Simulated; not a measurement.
# GaPS: the cost of one run

Computed with an electronic-structure code (DFT PBE+D3(BJ), scalar-relativistic, plane waves, PAW, unless a step's input says otherwise).

3 further runs of the same task are left out: 3 set aside as unsound or not needed.

## 1. Starting point

The structure is trigonal, space group P3m1 (No. 156). The conventional cell has a = 3.881 Å, b = 3.881 Å, c = 28.000 Å, α = 90.00°, β = 90.00°, γ = 120.00°. Ga (site symmetry 3m) has 3 P at 2.28 Å as nearest neighbours. Around P (site symmetry 3m) lie 3 Ga at 2.28 Å.

Coordinates:

```
CELL_PARAMETERS angstrom
3.88121 0.00000 0.00000
-1.94060 3.36122 0.00000
0.00000 0.00000 28.00000
ATOMIC_POSITIONS crystal
Ga 0.33333 0.66667 0.50709
P 0.66667 0.33333 0.49291
```

This sheet was relaxed beforehand with the same method; its gap on the mesh is 1.76 eV.

## 4. Plan of the scan

Atoms count from 1 in the order of the input.

S is moved over the surface cell; relaxed at each place: the height of the adsorbate's atoms; substrate rigid; the origin of the map has the adsorbate above Ga1.

The axes are (1) position of S3 along the first surface vector, from above Ga1: 6 values from 0.000 to 0.833, periodic; (2) position of S3 along the second surface vector, from above Ga1: 6 values from 0.000 to 0.833, periodic.

Relaxed at each point: the height of the adsorbate's atoms; substrate rigid. Points are written as (first, second).

The two vectors of the plane (Å): (3.881, 0.000, 0.000); (-1.941, 3.361, 0.000).

(The set-up runs are not shown.)

## 5. Point (0/6, 0/6) of the map's two axes

The input, input.yaml:

```yaml
crystal:
  lattice:
    - [3.8812079124, 0.0, 0.0]
    - [-1.9406039562, 3.3612246495, 0.0]
    - [0.0, 0.0, 15.8968048773]
  atoms:
    - { symbol: Ga, position: [0.3333333333, 0.6666666667, 0.2765841885] }
    - { symbol: P, position: [0.6666666667, 0.3333333333, 0.2516228909] }
    - { symbol: S, position: [0.3333333333, 0.6666666667, 0.4200092364], spin: 2.0 }
basis:
  ecutwfc: 420
kpoints:
  mp_grid: { grid: [9, 9, 1] }
hamiltonian:
  xc: pbe
  pseudopotentials: { kind: paw, paw: { folder: soft_1 } }
  dispersion: d3bj
scf:
  occupations: { method: gaussian, width: 0.05 }
output:
  forces: true
  eigenvalues: true
  populations: true
magnetization:
  spin_polarized: true
relax:
  adjacent_minimum: "off"
  f_tol: 0.025
  max_steps: 16
  constraints: [{ sites: [0, 1] }, { sites: [2], fix: xy }]
efield:
  axis: 3
  dipole_correction: true
  ramp_width: 0.04
```

Run with:

```
$ dft run input.yaml --threads 1 --pin off --max-ram 3072MiB --backend cpu --events-out ev --progress --plain --runs-dir out
```

What time and memory should one allow on 1 thread of INTEL XEON PLATINUM 8581C at 2.30GHz (Emerald Rapids), shared host?

About 16 s, with a peak of 0.49 GiB.
